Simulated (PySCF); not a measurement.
# cyclopropylboronic acid (C₃H₇BO₂): NMR shifts at several levels of theory, part 2 of 2

PySCF 2.14.0. Atoms count from 0.

## 8. Shielding tensors: PBE0/aug-cc-pVDZ

The job: settings as JSON, then the geometry in Å.

```
{"job": {"kind": "nmr", "xc": "PBE0", "basis": "aug-cc-pVDZ", "pop": true}, "charge": 0, "multiplicity": 1}
O      2.132183     1.112737    -0.548212
B      1.098203     0.218497    -0.483186
O      1.185748    -0.908529    -1.243516
C     -0.166707     0.428858     0.405717
C     -1.512617    -0.024050    -0.127580
C     -0.873530    -0.784277     0.976234
H      1.996029     1.877799     0.016601
H      2.001330    -0.923762    -1.755586
H     -0.199447     1.322977     1.039479
H     -1.529066    -0.477081    -1.122551
H     -2.381811     0.597658     0.104178
H     -1.296522    -0.695950     1.980613
H     -0.446374    -1.763695     0.745086
```

Method: GIAO PBE0/aug-cc-pVDZ NMR shielding, non-relativistic, gas phase.

Log:

```text
coarse grid: 10856 points
cycle   1  E = -293.4823239545  dE =  8.876e-01  |g| = 8.336e-01  |ddm| = 9.106e+00
cycle   2  E = -293.3470830017  dE =  1.352e-01  |g| = 1.193e+00  |ddm| = 2.841e+00
cycle   3  E = -293.6192206309  dE = -2.721e-01  |g| = 7.028e-02  |ddm| = 1.515e+00
cycle   4  E = -293.6200066168  dE = -7.860e-04  |g| = 3.799e-02  |ddm| = 2.025e-01
cycle   5  E = -293.6203617297  dE = -3.551e-04  |g| = 4.438e-03  |ddm| = 8.842e-02
cycle   6  E = -293.6203656932  dE = -3.963e-06  |g| = 1.479e-03  |ddm| = 9.930e-03
final grid: 104856 points
cycle   7  E = -293.6253372459  dE = -4.022e-05  |g| = 8.093e-03  |ddm| = 1.723e-01
cycle   8  E = -293.6253252686  dE =  1.198e-05  |g| = 1.098e-02  |ddm| = 4.284e-02
cycle   9  E = -293.6253534580  dE = -2.819e-05  |g| = 7.128e-04  |ddm| = 2.081e-02
cycle  10  E = -293.6253535479  dE = -8.989e-08  |g| = 2.564e-04  |ddm| = 1.579e-03
cycle  11  E = -293.6253535610  dE = -1.311e-08  |g| = 4.884e-05  |ddm| = 4.972e-04
cycle  12  E = -293.6253535614  dE = -3.985e-10  |g| = 2.613e-05  |ddm| = 1.206e-04
converged SCF energy = -293.6253535614

GIAO shielding tensors (ppm)
atom      isotropic    diamagn.    paramagn.     s11        s22        s33       span
  0 O      219.331     375.903    -156.572    107.621    269.634    280.738    173.117
  1 B       80.101     201.698    -121.597     53.589     84.201    102.513     48.924
  2 O      244.672     372.064    -127.392    153.647    283.134    297.236    143.590
  3 C      197.873     184.224      13.649    166.911    184.039    242.669     75.758
  4 C      188.897     206.941     -18.044    162.853    185.501    218.338     55.485
  5 C      189.219     206.691     -17.471    163.374    185.640    218.644     55.270
  6 H       27.913      31.243      -3.330     22.080     25.760     35.899     13.820
  7 H       28.549      28.956      -0.407     22.441     24.263     38.944     16.503
  8 H       32.041      33.505      -1.464     25.181     29.252     41.689     16.508
  9 H       30.755      29.574       1.180     24.741     28.390     39.134     14.393
 10 H       30.799      32.327      -1.528     25.154     26.455     40.790     15.636
 11 H       30.810      32.327      -1.517     25.144     26.488     40.797     15.653
 12 H       30.711      29.548       1.163     24.645     28.377     39.111     14.466
```

Run time: 39 s. Hardware: 1 thread of Arm Neoverse N1, shared host; peak memory 0.9 GiB.

Key values: δ C4 6.1, C3 -2.8, O0 103.9, B1 30.1, H6 3.16, H9 0.66 ppm (means over like atoms).

## 9. Shielding tensors: PBE0/IGLO-III

Settings changed since step 8:

```diff
@@ -1,2 +1,2 @@
-{"job": {"kind": "nmr", "xc": "PBE0", "basis": "aug-cc-pVDZ", "pop": true}, "charge": 0, "multiplicity": 1}
+{"job": {"kind": "nmr", "xc": "PBE0", "basis": "IGLO-III", "pop": true}, "charge": 0, "multiplicity": 1}
 O      2.132183     1.112737    -0.548212
```

Level: GIAO PBE0/IGLO-III NMR shielding, non-relativistic, gas phase.

Log:

```text
coarse grid: 10856 points
cycle   1  E = -293.5622433347  dE =  8.639e-01  |g| = 8.967e-01  |ddm| = 2.229e+00
cycle   2  E = -293.4134179761  dE =  1.488e-01  |g| = 1.294e+00  |ddm| = 1.080e+00
cycle   3  E = -293.7092238268  dE = -2.958e-01  |g| = 7.406e-02  |ddm| = 6.850e-01
cycle   4  E = -293.7099387629  dE = -7.149e-04  |g| = 4.588e-02  |ddm| = 5.746e-02
cycle   5  E = -293.7104253922  dE = -4.866e-04  |g| = 5.404e-03  |ddm| = 2.767e-02
cycle   6  E = -293.7104306464  dE = -5.254e-06  |g| = 1.509e-03  |ddm| = 3.731e-03
final grid: 104856 points
cycle   7  E = -293.7099822636  dE = -1.230e-04  |g| = 8.082e-03  |ddm| = 7.835e-02
cycle   8  E = -293.7099721464  dE =  1.012e-05  |g| = 1.050e-02  |ddm| = 1.059e-02
cycle   9  E = -293.7099964787  dE = -2.433e-05  |g| = 8.145e-04  |ddm| = 5.381e-03
cycle  10  E = -293.7099965454  dE = -6.675e-08  |g| = 4.758e-04  |ddm| = 5.379e-04
cycle  11  E = -293.7099965876  dE = -4.221e-08  |g| = 6.106e-05  |ddm| = 2.527e-04
cycle  12  E = -293.7099965882  dE = -6.011e-10  |g| = 2.471e-05  |ddm| = 4.650e-05
converged SCF energy = -293.7099965882

GIAO shielding tensors (ppm)
atom      isotropic    diamagn.    paramagn.     s11        s22        s33       span
  0 O      201.899     388.858    -186.960     82.522    255.121    268.053    185.531
  1 B       68.053     190.738    -122.685     41.015     72.076     91.068     50.053
  2 O      228.390     388.139    -159.749    129.200    271.774    284.196    154.996
  3 C      187.323     243.951     -56.629    153.273    172.314    236.381     83.108
  4 C      177.660     249.920     -72.260    150.210    172.066    210.703     60.493
  5 C      177.962     250.183     -72.221    150.718    172.165    211.003     60.285
  6 H       27.839      31.246      -3.407     21.935     25.677     35.905     13.970
  7 H       28.583      29.776      -1.194     22.370     24.358     39.021     16.651
  8 H       32.017      32.055      -0.038     25.078     29.188     41.784     16.706
  9 H       30.736      30.838      -0.101     24.672     28.297     39.240     14.569
 10 H       30.808      30.875      -0.067     25.105     26.400     40.918     15.813
 11 H       30.818      30.898      -0.080     25.100     26.426     40.928     15.828
 12 H       30.693      30.881      -0.188     24.579     28.281     39.220     14.642
```

It took 61 s on 1 thread of Arm Neoverse N1, shared host; peak memory 1 GiB.

This run: δ C4 6.0, C3 -3.5, O0 112.0, B1 31.9, H6 3.16, H9 0.66 ppm (means over like atoms).

## 10. Shielding tensors: PBE0/pcSseg-0

Settings changed since step 9:

```diff
@@ -1,2 +1,2 @@
-{"job": {"kind": "nmr", "xc": "PBE0", "basis": "IGLO-III", "pop": true}, "charge": 0, "multiplicity": 1}
+{"job": {"kind": "nmr", "xc": "PBE0", "basis": "pcSseg-0", "pop": true}, "charge": 0, "multiplicity": 1}
 O      2.132183     1.112737    -0.548212
```

With the program's defaults for keys left out, this is: GIAO PBE0/pcSseg-0 NMR shielding, non-relativistic, gas phase.

Log:

```text
coarse grid: 10856 points
cycle   1  E = -292.8460959635  dE =  8.328e-01  |g| = 7.423e-01  |ddm| = 3.498e+00
cycle   2  E = -292.7858926576  dE =  6.020e-02  |g| = 9.683e-01  |ddm| = 1.857e+00
cycle   3  E = -292.9495840934  dE = -1.637e-01  |g| = 5.794e-02  |ddm| = 1.077e+00
cycle   4  E = -292.9502210578  dE = -6.370e-04  |g| = 2.856e-02  |ddm| = 9.815e-02
cycle   5  E = -292.9504093091  dE = -1.883e-04  |g| = 5.196e-03  |ddm| = 3.484e-02
cycle   6  E = -292.9504149082  dE = -5.599e-06  |g| = 1.851e-03  |ddm| = 7.680e-03
final grid: 104856 points
cycle   7  E = -292.8945599791  dE = -3.038e-05  |g| = 4.753e-03  |ddm| = 3.008e-02
cycle   8  E = -292.8945579325  dE =  2.047e-06  |g| = 5.909e-03  |ddm| = 1.029e-02
cycle   9  E = -292.8945650566  dE = -7.124e-06  |g| = 7.334e-04  |ddm| = 5.675e-03
cycle  10  E = -292.8945651554  dE = -9.873e-08  |g| = 1.468e-04  |ddm| = 8.145e-04
cycle  11  E = -292.8945651599  dE = -4.556e-09  |g| = 3.052e-05  |ddm| = 2.043e-04
cycle  12  E = -292.8945651601  dE = -2.165e-10  |g| = 8.532e-06  |ddm| = 4.584e-05
converged SCF energy = -292.8945651601

GIAO shielding tensors (ppm)
atom      isotropic    diamagn.    paramagn.     s11        s22        s33       span
  0 O      204.592     400.277    -195.686     73.933    267.961    271.881    197.948
  1 B       75.528     185.903    -110.375     45.944     77.975    102.666     56.722
  2 O      229.867     390.664    -160.796    122.284    270.089    297.229    174.945
  3 C      195.101     259.010     -63.910    158.782    187.389    239.130     80.347
  4 C      184.551     252.728     -68.178    154.044    184.572    215.035     60.991
  5 C      184.845     252.710     -67.864    154.593    184.696    215.248     60.655
  6 H       28.940      31.429      -2.489     24.070     26.599     36.151     12.080
  7 H       29.557      28.013       1.544     24.376     24.898     39.396     15.019
  8 H       33.600      34.072      -0.472     26.870     30.939     42.990     16.120
  9 H       31.890      30.401       1.489     25.895     29.924     39.849     13.955
 10 H       31.973      31.920       0.053     26.409     27.762     41.749     15.340
 11 H       31.972      31.903       0.068     26.395     27.765     41.755     15.360
 12 H       31.814      30.366       1.448     25.730     29.893     39.817     14.087
```

Wall time 9.2 s (1 thread of Arm Neoverse N1, shared host).

This run: δ C4 8.8, C3 -1.6, O0 120.6, B1 29.4, H6 3.58, H9 0.98 ppm (means over like atoms).

## 11. Shielding tensors: PBE0/pcSseg-2

Settings changed since step 10:

```diff
@@ -1,2 +1,2 @@
-{"job": {"kind": "nmr", "xc": "PBE0", "basis": "pcSseg-0", "pop": true}, "charge": 0, "multiplicity": 1}
+{"job": {"kind": "nmr", "xc": "PBE0", "basis": "pcSseg-2", "pop": true}, "charge": 0, "multiplicity": 1}
 O      2.132183     1.112737    -0.548212
```

With the program's defaults for keys left out, this is: GIAO PBE0/pcSseg-2 NMR shielding, non-relativistic, gas phase.

Log:

```text
coarse grid: 10856 points
cycle   1  E = -293.5595032966  dE =  8.562e-01  |g| = 8.951e-01  |ddm| = 2.356e+00
cycle   2  E = -293.4149974790  dE =  1.445e-01  |g| = 1.273e+00  |ddm| = 1.276e+00
cycle   3  E = -293.7073221056  dE = -2.923e-01  |g| = 7.472e-02  |ddm| = 8.277e-01
cycle   4  E = -293.7081211657  dE = -7.991e-04  |g| = 4.182e-02  |ddm| = 6.830e-02
cycle   5  E = -293.7085290624  dE = -4.079e-04  |g| = 5.581e-03  |ddm| = 2.975e-02
cycle   6  E = -293.7085347575  dE = -5.695e-06  |g| = 1.425e-03  |ddm| = 3.768e-03
final grid: 104856 points
cycle   7  E = -293.7044906748  dE = -1.153e-04  |g| = 8.129e-03  |ddm| = 5.736e-02
cycle   8  E = -293.7044794545  dE =  1.122e-05  |g| = 1.088e-02  |ddm| = 1.138e-02
cycle   9  E = -293.7045059755  dE = -2.652e-05  |g| = 7.164e-04  |ddm| = 6.314e-03
cycle  10  E = -293.7045060321  dE = -5.654e-08  |g| = 4.183e-04  |ddm| = 5.946e-04
cycle  11  E = -293.7045060644  dE = -3.231e-08  |g| = 5.452e-05  |ddm| = 2.449e-04
cycle  12  E = -293.7045060649  dE = -5.039e-10  |g| = 1.782e-05  |ddm| = 4.250e-05
converged SCF energy = -293.7045060649

GIAO shielding tensors (ppm)
atom      isotropic    diamagn.    paramagn.     s11        s22        s33       span
  0 O      202.092     385.876    -183.785     82.998    255.462    267.815    184.817
  1 B       67.402     194.040    -126.638     40.226     71.317     90.663     50.437
  2 O      228.868     385.983    -157.115    129.613    272.139    284.852    155.239
  3 C      187.441     253.717     -66.276    153.258    172.613    236.451     83.193
  4 C      177.468     248.079     -70.611    149.935    172.101    210.368     60.433
  5 C      177.774     248.136     -70.363    150.447    172.205    210.669     60.222
  6 H       27.422      32.060      -4.638     21.438     25.136     35.693     14.255
  7 H       28.167      30.299      -2.132     21.885     23.757     38.860     16.975
  8 H       31.898      33.202      -1.304     24.915     28.998     41.781     16.866
  9 H       30.579      30.991      -0.412     24.460     28.105     39.172     14.712
 10 H       30.657      29.716       0.941     24.898     26.224     40.848     15.950
 11 H       30.666      29.704       0.962     24.892     26.250     40.857     15.964
 12 H       30.534      30.968      -0.434     24.365     28.087     39.149     14.783
```

It took 84 s on 1 thread of Arm Neoverse N1, shared host; peak memory 1.3 GiB.

In short: δ C4 6.5, C3 -3.3, O0 112.7, B1 31.7, H6 3.45, H9 0.69 ppm (means over like atoms).

## 12. Run by run: NMR shifts

Shifts (ppm) of some atoms, chosen among heavy atoms and hydrogens apart, means over like atoms, with basis size and wall time:

```
               run   C4    C3    H6    H9   H10     O0    B1  functions   time
       PBE0/6-31G*  7.4  -1.9  3.24  0.84  0.67   93.4  26.4         98   14 s
PBE0/6-311+G(2d,p)  5.9  -3.1  2.94  0.65  0.54  108.3  30.1        204   39 s
     PBE0/def2-SVP  6.3  -2.9  3.37  0.54  0.40  107.1  28.9        119   17 s
    PBE0/def2-TZVP  5.9  -3.6  3.01  0.68  0.57  112.3  30.0        228   46 s
      PBE0/cc-pVDZ  7.2  -1.0  3.01  0.58  0.44  108.1  28.8        119   18 s
      PBE0/cc-pVTZ  6.3  -3.0  3.29  0.68  0.56  113.9  29.5        278   64 s
  PBE0/aug-cc-pVDZ  6.1  -2.8  3.16  0.66  0.59  103.9  30.1        201   39 s
     PBE0/IGLO-III  6.0  -3.5  3.16  0.66  0.56  112.0  31.9        280   61 s
     PBE0/pcSseg-0  8.8  -1.6  3.58  0.98  0.86  120.6  29.4         68  9.2 s
     PBE0/pcSseg-2  6.5  -3.3  3.45  0.69  0.58  112.7  31.7        314   84 s
```

## 13. Outcome

This closing draws on all 2 parts.

| quantity | value |
| --- | --- |
| ¹³C shifts against TMS (PBE0/6-31G*, means over atoms taken as alike) | 7.4, -1.9 ppm |
| ¹H shifts against TMS (PBE0/6-31G*, means over atoms taken as alike) | 3.24, 0.84, 0.67, -0.69 ppm |
| ¹⁷O shifts against H2O (PBE0/6-31G*, means over atoms taken as alike) | 93.4 ppm |
| ¹¹B shifts against BF3·OEt2 (PBE0/6-31G*) | 26.4 ppm |
| range of the shift of O0 | 93.4 to 120.6 ppm |

In words: Single values in the summary come from the first run of each kind that ended normally (PBE0/6-31G*), which need not be the best level. At PBE0/6-31G*: Shielding is most anisotropic at O0, O2 (span 155 ppm, paramagnetic term -158 ppm). Across the 10 runs the shift of O0 (with its like atoms) moves most, between 93.4 (PBE0/6-31G*) and 120.6 ppm (PBE0/pcSseg-0). Part of that comes from the computed reference.
